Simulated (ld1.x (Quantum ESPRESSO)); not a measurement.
**Rhenium: generating and testing a PAW potential**

Task: generate the file, and judge it by its errors in other configurations, its logarithmic derivatives, its ghosts and its cutoff.

The numbers are computed with ld1.x (Quantum ESPRESSO) 7.5 (PBE, scalar-relativistic, spin-unpolarised reference atom).

### 1 The atom and the settings

Typed settings, in words:

```json
{
  "element": "rhenium (Re, Z = 75)",
  "type": "PAW",
  "frozen core": "[Kr] 4d10",
  "valence charge": "29",
  "reference configuration": "4f14 5s2 5p6 5d5 6s2 6p0",
  "partial waves": "5s (bound): rcut 1.45, rcutus 1.70 bohr; 6s (bound): rcut 1.45, rcutus 1.70 bohr; 5p (bound): rcut 1.60, rcutus 1.90 bohr; 6p (bound, empty): rcut 1.60, rcutus 1.90 bohr; 5d (bound): rcut 2.25, rcutus 2.85 bohr; 5d channel at 3.05 Ry: rcut 2.25, rcutus 2.85 bohr; 4f (bound): rcut 0.95, rcutus 1.05 bohr; 4f channel at -2.8 Ry: rcut 0.95, rcutus 1.05 bohr",
  "local potential": "all-electron potential smoothed inside 0.85 bohr (lloc = -1)",
  "core correction": "Bessel-smoothed model core inside 0.70 bohr",
  "augmentation charge": "PSQ, radius 0.80 bohr"
}
```

An earlier all-electron run gives the scale for the radii.

All-electron outer shells of the reference configuration (PBE, scalar-relativistic, ld1.x):

| shell | level (eV) | outermost node (bohr) | outermost maximum (bohr) |
| --- | --- | --- | --- |
| 4p | -447.28 | 0.23 | 0.43 |
| 4d | -255.33 | 0.21 | 0.44 |
| 5s | -85.25 | 0.52 | 0.93 |
| 5p | -47.01 | 0.56 | 1.06 |
| 4f | -42.31 | – | 0.41 |
| 6s | -5.94 | 1.24 | 2.57 |
| 5d | -5.37 | 0.62 | 1.41 |
| 6p | -1.32 | 1.48 | 3.65 |

### 2 Generation

File Re.in:

```
 &input
   title='Re', zed=75., rel=1, dft='PBE', iswitch=3,
   config='[Xe] 4f14 5d5 6s2 6p0',
   nld=4, rlderiv=3.10, eminld=-8.0, emaxld=5.0, deld=0.04
 /
 &inputp
   pseudotype=3, lpaw=.true., tm=.true., lloc=-1, rcloc=0.85,
   nlcc=.true., new_core_ps=.true., rcore=0.70,
   which_augfun='PSQ', rmatch_augfun=0.80,
   file_pseudopw='Re.UPF', file_wfcaegen='ae.wfc', file_wfcncgen='nc.wfc', file_beta='beta', file_chi='chi', file_wfcusgen='us.wfc'
 /
8
5S  1  0   2.00   0.00  1.45  1.70  0.0
6S  2  0   2.00   0.00  1.45  1.70  0.0
5P  2  1   6.00   0.00  1.60  1.90  0.0
6P  3  1   0.00   0.00  1.60  1.90  0.0
5D  3  2   5.00   0.00  2.25  2.85  0.0
5D  3  2   0.00   3.05  2.25  2.85  0.0
4F  4  3  14.00   0.00  0.95  1.05  0.0
4F  4  3   0.00  -2.80  0.95  1.05  0.0
 &test
   configts(1)='4f14 5s2 5p6 5d5 6s2 6p0'
 /
```

Run with:

```
$ ld1.x < Re.in > Re.out
```

The output, Re.out (without the banner and most projector matrices):

```text
     Program LD1 v.7.5
     --------------------------- All-electron run ----------------------------

     Re
     scalar relativistic calculation

     atomic number is 75.00
     dft =PBE   lsd =0 sic =0 latt =0  beta=0.20 tr2=1.0E-14
     Exchange-correlation= PBE
                           (   1   4   3   4   0   0   0)
     mesh =1275 r(mesh) = 100.23444 a.u. xmin = -7.00 dx = 0.01250
     1 Ry =  13.60569312 eV, c = 137.03599908

     n l     nl                  e(Ry)          e(Ha)          e(eV)
     1 0     1S 1( 2.00)     -5267.4769     -2633.7385    -71667.6744
     2 0     2S 1( 2.00)      -913.2682      -456.6341    -12425.6473
     2 1     2P 1( 6.00)      -796.8984      -398.4492    -10842.3545
     3 0     3S 1( 2.00)      -211.4388      -105.7194     -2876.7719
     3 1     3P 1( 6.00)      -177.1313       -88.5657     -2409.9947
     4 0     4S 1( 2.00)       -44.1250       -22.0625      -600.3514
     4 1     4P 1( 6.00)       -32.8744       -16.4372      -447.2790
     3 2     3D 1(10.00)      -138.2712       -69.1356     -1881.2760
     5 0     5S 1( 2.00)        -6.2658        -3.1329       -85.2509
     5 1     5P 1( 6.00)        -3.4552        -1.7276       -47.0102
     4 2     4D 1(10.00)       -18.7666        -9.3833      -255.3319
     4 3     4F 1(14.00)        -3.1096        -1.5548       -42.3086
     5 2     5D 1( 5.00)        -0.3944        -0.1972        -5.3666
     6 0     6S 1( 2.00)        -0.4368        -0.2184        -5.9431
     6 1     6P 1( 0.00)        -0.0969        -0.0485        -1.3188

     final scf error:  7.4E-15 reached in  28 iterations

     Etot =  -33384.463864 Ry,  -16692.231932 Ha, -454218.770407 eV

     Ekin =   36900.500848 Ry,   18450.250424 Ha,  502056.890627 eV
     Encl =  -82648.425118 Ry,  -41324.212559 Ha,-1124489.109253 eV
     Eh   =   13024.213036 Ry,    6512.106518 Ha,  177203.445741 eV
     Exc  =    -660.752631 Ry,    -330.376315 Ha,   -8989.997522 eV

     normalization and overlap integrals

     s(1S/1S) =  1.000000  <r> =   0.0180  <r2> =    0.0004  r(max) =   0.0112
     s(2S/2S) =  1.000000  <r> =   0.0762  <r2> =    0.0069  r(max) =   0.0644
     s(2P/2P) =  1.000000  <r> =   0.0683  <r2> =    0.0057  r(max) =   0.0527
     s(3S/3S) =  1.000000  <r> =   0.1974  <r2> =    0.0446  r(max) =   0.1818
     s(3P/3P) =  1.000000  <r> =   0.1979  <r2> =    0.0454  r(max) =   0.1795
     s(4S/4S) =  1.000000  <r> =   0.4405  <r2> =    0.2190  r(max) =   0.4148
     s(4P/4P) =  1.000000  <r> =   0.4686  <r2> =    0.2497  r(max) =   0.4306
     s(3D/3D) =  1.000000  <r> =   0.1792  <r2> =    0.0376  r(max) =   0.1470
     s(5S/5S) =  1.000000  <r> =   1.0356  <r2> =    1.2047  r(max) =   0.9347
     s(5P/5P) =  1.000000  <r> =   1.2080  <r2> =    1.6546  r(max) =   1.0592
     s(4D/4D) =  1.000000  <r> =   0.5000  <r2> =    0.2895  r(max) =   0.4415
     s(4F/4F) =  1.000000  <r> =   0.5805  <r2> =    0.4193  r(max) =   0.4148
     s(5D/5D) =  1.000000  <r> =   1.9322  <r2> =    4.5493  r(max) =   1.4120
     s(6S/6S) =  1.000000  <r> =   3.0715  <r2> =   10.8016  r(max) =   2.5728
     s(6P/6P) =  1.000000  <r> =   4.7579  <r2> =   26.7682  r(max) =   3.6510

     ------------------------ End of All-electron run ------------------------

     --------------------- Generating PAW atomic setup --------------------

      Generating local potential from pseudized AE potential:
      Matching radius rcloc =   0.8500

      Local pseudo, rcloc= 0.846 Estimated cut-off energy=    34.56 Ry

      Computing core charge for nlcc:

       r > 0.70 : true rho core
      Core charge pseudized with two Bessel functions
      Integrated core pseudo-charge :  24.93
      Wfc-us  5S rcutus= 1.703  Estimated cut-off energy=    19.24 Ry
      Wfc-us  6S rcutus= 1.703  Estimated cut-off energy=    38.80 Ry
      Wfc-us  5P rcutus= 1.882  Estimated cut-off energy=    24.13 Ry
      Wfc-us  6P rcutus= 1.882  Estimated cut-off energy=    44.34 Ry
      Wfc-us  5D rcutus= 2.879  Estimated cut-off energy=    14.26 Ry
      Wfc-us  5D rcutus= 2.879  Estimated cut-off energy=    14.93 Ry
      Wfc-us  4F rcutus= 1.059  Estimated cut-off energy=   144.08 Ry
      Wfc-us  4F rcutus= 1.059  Estimated cut-off energy=   149.42 Ry

     Required augmentation: PSQ   radius:    0.800000

     Q pseudized with Bessel functions
     Expected ecutrho=     870.3073 due to l1=  3   l2=  3

     Estimated PAW energy =-1393.670981 Ryd

     The PAW screened D coefficients
    31.38865    17.24345     0.00000     0.00000     0.00000     0.00000
     0.00000     0.00000
    17.24345     9.23238     0.00000     0.00000     0.00000     0.00000
     0.00000     0.00000
     0.00000     0.00000     4.36245     2.96166     0.00000     0.00000
     0.00000     0.00000
     0.00000     0.00000     2.96166     1.46147     0.00000     0.00000
     0.00000     0.00000
     0.00000     0.00000     0.00000     0.00000    -0.22724     0.07795
     0.00000     0.00000
     0.00000     0.00000     0.00000     0.00000     0.07795     0.44687
     0.00000     0.00000
     0.00000     0.00000     0.00000     0.00000     0.00000     0.00000
    -4.80151    -2.45571
     0.00000     0.00000     0.00000     0.00000     0.00000     0.00000
    -2.45571    -1.25469

     The PAW descreened D coefficients (US)
     8.62364     1.60792     0.00000     0.00000     0.00000     0.00000
     0.00000     0.00000
     1.60792    -0.27109     0.00000     0.00000     0.00000     0.00000
     0.00000     0.00000
     0.00000     0.00000    17.20552     0.82384     0.00000     0.00000
     0.00000     0.00000
     0.00000     0.00000     0.82384    -0.38332     0.00000     0.00000
     0.00000     0.00000
     0.00000     0.00000     0.00000     0.00000     7.27842     5.36677
     0.00000     0.00000
     0.00000     0.00000     0.00000     0.00000     5.36677     3.69562
     0.00000     0.00000
     0.00000     0.00000     0.00000     0.00000     0.00000     0.00000
    33.81069    18.01319
     0.00000     0.00000     0.00000     0.00000     0.00000     0.00000
    18.01319     9.59486

     ------------------- End of pseudopotential generation -------------------

     [... the all-electron block is printed once more ...]


     Computing logarithmic derivative in   3.08417
     Computing logarithmic derivative in   3.08417
     Computing the partial wave expansion
     R is outside the sphere for l=    0 j= 0.00
     R is outside the sphere for l=    0 j= 0.00
     R is outside the sphere for l=    1 j= 0.00
     R is outside the sphere for l=    1 j= 0.00
     R is outside the sphere for l=    2 j= 0.00
     R is outside the sphere for l=    2 j= 0.00
     R is outside the sphere for l=    3 j= 0.00
     R is outside the sphere for l=    3 j= 0.00

     ---------------------- Testing the pseudopotential ----------------------

     Re
     scalar relativistic calculation

     atomic number is 75.00   valence charge is 29.00
     dft = SLA  PW   PBX  PBC   lsd =0 sic =0 latt =0  beta=0.20 tr2=1.0E-14
     mesh =1275 r(mesh) = 100.23444 xmin = -7.00 dx = 0.01250

     n l     nl             e AE (Ry)        e PS (Ry)    De AE-PS (Ry)
     4 3     4F   1(14.00)       -3.10962       -3.10947       -0.00015
     1 0     5S   1( 2.00)       -6.26583       -6.26578       -0.00005
     2 1     5P   1( 6.00)       -3.45518       -3.45508       -0.00011
     3 2     5D   1( 5.00)       -0.39444       -0.39442       -0.00002
     2 0     6S   1( 2.00)       -0.43681       -0.43681       -0.00000
     3 1     6P   1( 0.00)       -0.09693       -0.09693       -0.00000

     eps = 5.6E-15  iter =  9

     Etot =  -33384.463864 Ry,  -16692.231932 Ha, -454218.770407 eV
     Etotps = -1393.671099 Ry,    -696.835550 Ha,  -18961.861291 eV

     Ekin =    1388.862278 Ry,     694.431139 Ha,   18896.433939 eV
     Encl =   -2881.508242 Ry,   -1440.754121 Ha,  -39204.916870 eV
     Ehrt =     759.728231 Ry,     379.864115 Ha,   10336.629167 eV
     Ecxc =    -660.753366 Ry,    -330.376683 Ha,   -8990.007527 eV
     (Ecc =    -111.468813 Ry,     -55.734406 Ha,   -1516.610461 eV)

     ---------------------- End of pseudopotential test ----------------------
```

It took 2.6 s on 1 thread of Neoverse-V2, shared host. (Generation and the later configuration tests together.)

Partial waves on a coarse radial grid (AE all-electron, PS pseudo):

```csv
r (bohr),6p AE,6p PS,5d AE,5d PS
0.143,-0.0796,-0.0319,0.1977,0.0010
0.285,0.0773,-0.1162,-0.2415,0.0078
0.428,0.0977,-0.2265,-0.3259,0.0254
0.570,-0.0205,-0.3264,-0.0963,0.0569
0.713,-0.1334,-0.3870,0.1963,0.1039
0.855,-0.1901,-0.3916,0.4386,0.1646
0.998,-0.1928,-0.3419,0.6090,0.2366
1.140,-0.1572,-0.2547,0.7112,0.3139
1.283,-0.0986,-0.1508,0.7617,0.3915
1.425,-0.0299,-0.0506,0.7749,0.4621
1.568,0.0419,0.0371,0.7633,0.5212
1.710,0.1109,0.1106,0.7361,0.5637
1.853,0.1753,0.1753,0.6995,0.5881
1.995,0.2330,0.2330,0.6584,0.5938
2.138,0.2844,0.2844,0.6150,0.5828
2.280,0.3286,0.3286,0.5718,0.5588
2.423,0.3666,0.3666,0.5293,0.5257
2.565,0.3982,0.3982,0.4888,0.4884
2.708,0.4245,0.4245,0.4501,0.4501
2.850,0.4454,0.4454,0.4139,0.4139
2.992,0.4618,0.4618,0.3800,0.3800
3.135,0.4741,0.4741,0.3483,0.3483
3.278,0.4828,0.4828,0.3189,0.3189
3.420,0.4881,0.4881,0.2918,0.2918
3.563,0.4907,0.4907,0.2667,0.2667
3.705,0.4909,0.4909,0.2437,0.2437
```

### 3 Transferability test

File Re.test.in:

```
 &input
   title='Re', zed=75., rel=1, dft='PBE', iswitch=2,
   config='[Xe] 4f14 5d5 6s2 6p0'
 /
 &test
   file_pseudo='Re.UPF', nconf=8,
   configts(1)='4f14 5s2 5p6 5d5 6s2 6p0',
   configts(2)='4f14 5s2 5p6 5d5 6s1 6p0',
   configts(3)='4f14 5s2 5p6 5d5 6s0 6p0',
   configts(4)='4f14 5s2 5p6 5d4 6s0 6p0',
   configts(5)='4f13 5s2 5p6 5d5 6s2 6p0',
   configts(6)='4f13 5s2 5p6 5d6 6s2 6p0',
   configts(7)='4f14 5s2 5p6 5d6 6s1 6p0',
   configts(8)='4f14 5s2 5p6 5d5 6s0 6p2'
 /
```

Run with:

```
$ ld1.x < Re.test.in > Re.test.out
```

Re.test.out, the pseudopotential blocks, each with the warnings that came before it:

```text
     ---------------------- Testing the pseudopotential ----------------------

     Re
     scalar relativistic calculation

     atomic number is 75.00   valence charge is 29.00
     dft =SLA  PW   PBX  PBC   lsd =0 sic =0 latt =0  beta=0.20 tr2=1.0E-14
     mesh =1275 r(mesh) = 100.23444 xmin = -7.00 dx = 0.01250

     n l     nl             e AE (Ry)        e PS (Ry)    De AE-PS (Ry)
     4 3     4F   1(14.00)       -3.10962       -3.10947       -0.00015
     1 0     5S   1( 2.00)       -6.26583       -6.26578       -0.00005
     2 1     5P   1( 6.00)       -3.45518       -3.45508       -0.00011
     3 2     5D   1( 5.00)       -0.39444       -0.39442       -0.00002
     2 0     6S   1( 2.00)       -0.43681       -0.43681       -0.00000
     3 1     6P   1( 0.00)       -0.09693       -0.09693       -0.00000

     eps = 5.6E-15  iter =  9

     Etot =  -33384.463864 Ry,  -16692.231932 Ha, -454218.770407 eV
     Etotps = -1393.671099 Ry,    -696.835550 Ha,  -18961.861291 eV

     Ekin =    1388.862278 Ry,     694.431139 Ha,   18896.433939 eV
     Encl =   -2881.508242 Ry,   -1440.754121 Ha,  -39204.916870 eV
     Ehrt =     759.728231 Ry,     379.864115 Ha,   10336.629167 eV
     Ecxc =    -660.753366 Ry,    -330.376683 Ha,   -8990.007527 eV
     (Ecc =    -111.468813 Ry,     -55.734406 Ha,   -1516.610461 eV)

     ---------------------- End of pseudopotential test ----------------------

     Warning: n=4, l=3 expected 0 nodes, found 1
     ---------------------- Testing the pseudopotential ----------------------

     Re
     scalar relativistic calculation

     atomic number is 75.00   valence charge is 29.00
     dft =SLA  PW   PBX  PBC   lsd =0 sic =0 latt =0  beta=0.20 tr2=1.0E-14
     mesh =1275 r(mesh) = 100.23444 xmin = -7.00 dx = 0.01250

     n l     nl             e AE (Ry)        e PS (Ry)    De AE-PS (Ry)
     4 3     4F   1(14.00)       -3.68004       -3.67310       -0.00693  !
     1 0     5S   1( 2.00)       -6.83714       -6.83468       -0.00246
     2 1     5P   1( 6.00)       -4.02850       -4.02535       -0.00316
     3 2     5D   1( 5.00)       -0.95120       -0.95031       -0.00089
     2 0     6S   1( 1.00)       -0.93218       -0.93217       -0.00002
     3 1     6P   1( 0.00)       -0.51217       -0.51187       -0.00030

     eps = 4.4E-15  iter = 25

     Etot =  -33383.784153 Ry,  -16691.892077 Ha, -454209.522475 eV
     Etotps = -1392.991122 Ry,    -696.495561 Ha,  -18952.609735 eV
     dEtot_ae =       0.679710 Ry
     dEtot_ps =       0.679977 Ry,   Delta E=      -0.000266 Ry

     Ekin =    1389.036285 Ry,     694.518143 Ha,   18898.801433 eV
     Encl =   -2865.279705 Ry,   -1432.639852 Ha,  -38984.116374 eV
     Ehrt =     743.642456 Ry,     371.821228 Ha,   10117.771049 eV
     Ecxc =    -660.390159 Ry,    -330.195079 Ha,   -8985.065843 eV
     (Ecc =    -111.468813 Ry,     -55.734406 Ha,   -1516.610461 eV)

     ---------------------- End of pseudopotential test ----------------------

     ---------------------- Testing the pseudopotential ----------------------

     Re
     scalar relativistic calculation

     atomic number is 75.00   valence charge is 29.00
     dft =SLA  PW   PBX  PBC   lsd =0 sic =0 latt =0  beta=0.20 tr2=1.0E-14
     mesh =1275 r(mesh) = 100.23444 xmin = -7.00 dx = 0.01250

     n l     nl             e AE (Ry)        e PS (Ry)    De AE-PS (Ry)
     4 3     4F   1(14.00)       -4.33074       -4.31804       -0.01270  !
     1 0     5S   1( 2.00)       -7.48724       -7.48207       -0.00518  !
     2 1     5P   1( 6.00)       -4.67867       -4.67253       -0.00613  !
     3 2     5D   1( 5.00)       -1.57405       -1.57187       -0.00218
     2 0     6S   1( 0.00)       -1.47497       -1.47449       -0.00048
     3 1     6P   1( 0.00)       -0.98431       -0.98196       -0.00236

     eps = 3.0E-15  iter = 17

     Etot =  -33382.584513 Ry,  -16691.292256 Ha, -454193.200530 eV
     Etotps = -1391.791296 Ry,    -695.895648 Ha,  -18936.285271 eV
     dEtot_ae =       1.879351 Ry
     dEtot_ps =       1.879803 Ry,   Delta E=      -0.000452 Ry

     Ekin =    1388.369525 Ry,     694.184762 Ha,   18889.729694 eV
     Encl =   -2846.111685 Ry,   -1423.055843 Ha,  -38723.322183 eV
     Ehrt =     725.935310 Ry,     362.967655 Ha,    9876.853056 eV
     Ecxc =    -659.984446 Ry,    -329.992223 Ha,   -8979.545838 eV
     (Ecc =    -111.468813 Ry,     -55.734406 Ha,   -1516.610461 eV)

     ---------------------- End of pseudopotential test ----------------------

     Warning: n=3, l=2 expected 0 nodes, found 1
     ---------------------- Testing the pseudopotential ----------------------

     Re
     scalar relativistic calculation

     atomic number is 75.00   valence charge is 29.00
     dft =SLA  PW   PBX  PBC   lsd =0 sic =0 latt =0  beta=0.20 tr2=1.0E-14
     mesh =1275 r(mesh) = 100.23444 xmin = -7.00 dx = 0.01250

     n l     nl             e AE (Ry)        e PS (Ry)    De AE-PS (Ry)
     4 3     4F   1(14.00)       -5.31167       -5.32776        0.01609  !
     1 0     5S   1( 2.00)       -8.45446       -8.45846        0.00400
     2 1     5P   1( 6.00)       -5.62551       -5.63013        0.00463
     3 2     5D   1( 4.00)       -2.42984       -2.43114        0.00129
     2 0     6S   1( 0.00)       -2.16150       -2.16059       -0.00090
     3 1     6P   1( 0.00)       -1.57807       -1.56567       -0.01240  !

     eps = 8.7E-15  iter = 20

     Etot =  -33380.590613 Ry,  -16690.295306 Ha, -454166.072145 eV
     Etotps = -1389.798093 Ry,    -694.899047 Ha,  -18909.166358 eV
     dEtot_ae =       3.873251 Ry
     dEtot_ps =       3.873006 Ry,   Delta E=       0.000245 Ry

     Ekin =    1382.269469 Ry,     691.134734 Ha,   18806.734204 eV
     Encl =   -2813.017587 Ry,   -1406.508794 Ha,  -38273.054039 eV
     Ehrt =     699.966273 Ry,     349.983136 Ha,    9523.526304 eV
     Ecxc =    -659.016247 Ry,    -329.508124 Ha,   -8966.372826 eV
     (Ecc =    -111.468813 Ry,     -55.734406 Ha,   -1516.610461 eV)

     ---------------------- End of pseudopotential test ----------------------
```

4 tests gave no usable energy difference (4f13 5s2 5p6 5d5 6s2 6p0; 4f13 5s2 5p6 5d6 6s2 6p0; 4f14 5s2 5p6 5d6 6s1 6p0; 4f14 5s2 5p6 5d5 6s0 6p2); the test run stopped with "negative rho".

Energies count from the reference configuration 4f14 5s2 5p6 5d5 6s2 6p0; the error is all-electron less pseudo. A star marks tests that logged a warning. The frozen-core shift comes from a second all-electron run, not shown, with the core orbitals held at their reference shape; it is that run's ΔE less the relaxed one.

| valence configuration | charge | ΔE all-electron (eV) | error AE − PS (meV) | frozen-core shift (meV) |
| --- | --- | --- | --- | --- |
| 4f14 5s2 5p6 5d5 6s1 6p0 * | +1 | 9.248 | -3.6 | +3.2 |
| 4f14 5s2 5p6 5d5 6s0 6p0 | +2 | 25.570 | -6.1 | +8.1 |
| 4f14 5s2 5p6 5d4 6s0 6p0 * | +3 | 52.698 | +3.3 | +9.9 |

### 4 Logarithmic derivatives

Taken from the files of the generation run. The phase is arctan(r·u′/u) with u = r·R, unwrapped, with energies in Ry. A pole is an energy at which the radial function vanishes at the test radius. The pseudo phase is shifted by a multiple of π to meet the all-electron one at the reference energy. Levels narrower than the energy grid can be missing from the poles. Left out: p, where the overlap operator is not positive , so their phases aren't trusted. The last column is the largest difference on the grid between −1 and +1 Ry.

| channel | radius (bohr) | reference (Ry) | poles AE | poles PS | window around the reference with phases within 0.05 rad (Ry) | largest difference near zero (rad) |
| --- | --- | --- | --- | --- | --- | --- |
| s | 3.08 | -0.44 | -6.26, 0.78 | -6.26, 0.78 | below 3.2 | 0.000 |
| d | 3.08 | -0.39 | -0.14, 4.24 | -0.14, 4.06 | below 1.4 | 0.016 |
| f | 3.08 | -3.11 | -3.10, 2.79 | -3.10, 2.79 | below 4.7 | 0.001 |

Phases (rad) along the scan:

```csv
E (Ry),d AE,d PS,f AE,f PS
-8.00,1.456,1.456,1.461,1.461
-7.52,1.452,1.452,1.458,1.458
-7.04,1.448,1.448,1.454,1.454
-6.56,1.444,1.443,1.450,1.450
-6.08,1.439,1.438,1.446,1.446
-5.60,1.433,1.433,1.442,1.442
-5.12,1.427,1.426,1.436,1.436
-4.64,1.419,1.419,1.431,1.431
-4.16,1.410,1.410,1.424,1.424
-3.68,1.400,1.399,1.416,1.416
-3.20,1.387,1.386,1.406,1.406
-2.72,1.370,1.369,-1.745,-1.745
-2.24,1.347,1.345,-1.759,-1.759
-1.76,1.312,1.310,-1.776,-1.776
-1.28,1.246,1.244,-1.798,-1.798
-0.80,1.027,1.022,-1.828,-1.828
-0.32,-1.329,-1.329,-1.875,-1.875
0.16,-1.724,-1.728,-1.954,-1.954
0.64,-1.873,-1.883,-2.126,-2.126
1.12,-2.094,-2.119,-2.707,-2.709
1.60,-2.770,-2.848,-4.046,-4.049
2.08,-4.002,-4.031,-4.503,-4.505
2.56,-4.414,-4.417,-4.663,-4.664
3.04,-4.561,-4.561,-4.758,-4.759
3.52,-4.639,-4.641,-4.845,-4.847
4.00,-4.691,-4.704,-4.969,-4.974
4.48,-4.732,-4.826,-5.290,-5.308
4.96,-4.770,-7.790,-6.721,-6.771
```

### 5 Plane-wave convergence, by spherical Bessel functions

A separate test, outside the generator: the pseudo-atom's Hamiltonian at the reference potential is diagonalised in spherical Bessel functions j_l(qr) that vanish at 20 bohr, with q² up to the cutoff.

No cutoffs are read. The overlap operator is not positive in p (lowest eigenvalue -0.329), so the test is not defined there. Ghost test: ghost state, bound below the all-electron valence or empty levels of the same l: s at -198.1 eV (p not tested).

### 6 What came out

| quantity | value |
| --- | --- |
| cutoffs | not determined |
| bound ghosts | s at -198.10 eV |
| largest test error (AE − PS) | -6.1 meV, for 4f14 5s2 5p6 5d5 6s0 6p0 (4 tests unsolved) |
| largest phase difference near zero energy, channels read | 0.016 rad |
| lowest eigenvalue of the overlap (Bessel basis) | -0.329 (p) |
| density cutoff estimated by the generator | 870 Ry |

A bound ghost (s) makes it unfit for use: electrons can fall into a state that the atom doesn't have. The overlap operator is not positive definite in p, so a plane-wave run would break down once the basis is large enough. By total energies transferability is good where solved: the largest error is 6.1 meV on 25.6 eV, for 4f14 5s2 5p6 5d5 6s0 6p0. Atomic tests can pass in spite of a ghost, since they solve only for the levels asked. The test run broke off, so later configurations gave nothing; the verdict rests on few tests. No cutoffs are read. Near zero energy the phases of the channels with partial waves that could be evaluated agree within 0.016 rad.
